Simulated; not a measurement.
# SnTe: a single-point run

The task is a single-point run on SnTe. The structure is shown as the input types it.

The COD entry's cell or inner coordinates are ideal or old and differ from later refinements, so a difference from it is no clean test against experiment.

Program: an electronic-structure code. Level of theory: density functional or hybrid calculation with the settings of its input, plane waves (as first typed). These are calculated values, not measurements.

2 further runs of the same task are left out: 2 that didn't finish.

## Step 1: The structure to begin with

The structure is cubic, space group Fm-3m (No. 225). The conventional cell has a = 6.379 Å, b = 6.379 Å, c = 6.379 Å, α = 90.00°, β = 90.00°, γ = 90.00°. Around Sn (site symmetry m-3m) lie 6 Te at 3.19 Å. Te (site symmetry m-3m) is surrounded by 6 Sn at 3.19 Å.

The input asks for a charge of +100 e on the cell.

As a file:

```cif
data_structure
_symmetry_space_group_name_H-M 'Fm-3m'
_symmetry_Int_Tables_number 225
_cell_length_a 6.3787
_cell_length_b 6.3787
_cell_length_c 6.3787
_cell_angle_alpha 90.000
_cell_angle_beta 90.000
_cell_angle_gamma 90.000
_cell_volume 259.54
loop_
_atom_site_label
_atom_site_type_symbol
_atom_site_symmetry_multiplicity
_atom_site_Wyckoff_symbol
_atom_site_fract_x
_atom_site_fract_y
_atom_site_fract_z
_atom_site_occupancy
Sn1 Sn 4 a 0.00000 0.00000 0.00000 1
Te1 Te 4 b 0.50000 0.00000 0.00000 1
```

## Step 2: The calculation

Contents of input.yaml:

```yaml
crystal:
  lattice:
    - [0.0, 3.1893545757, 3.1893545757]
    - [3.1893545757, 0.0, 3.1893545757]
    - [3.1893545757, 3.1893545757, 0.0]
  atoms:
    - { symbol: Sn, position: [0.0, 0.0, 0.0] }
    - { symbol: Te, position: [0.5, 0.5, 0.5] }
kpoints:
  mp_grid: { grid: [4, 4, 4] }
hamiltonian:
  xc: hse06
scf:
  occupations: { method: fermi_dirac, width: 0.02 }
  n_extra_bands: 4
  max_iter: 50
output:
  forces: true
  stress: true
  eigenvalues: true
total_charge: 100
```

The run is started by

```console
$ dft run input.yaml --threads 4 --pin off --max-ram 3686MiB --backend cpu --events-out ev --progress --plain --runs-dir out
```

What happens when this is run?

The run ended at the input check. The line that matters: «inconsistent input (total_charge): 100 leaves -70.000 electrons of the 30 valence electrons — a charged cell must keep at least one electron»

The suspect setting: total_charge is 100. Each setting is valid alone, but not together.

The cure: delete total_charge (the default then holds).
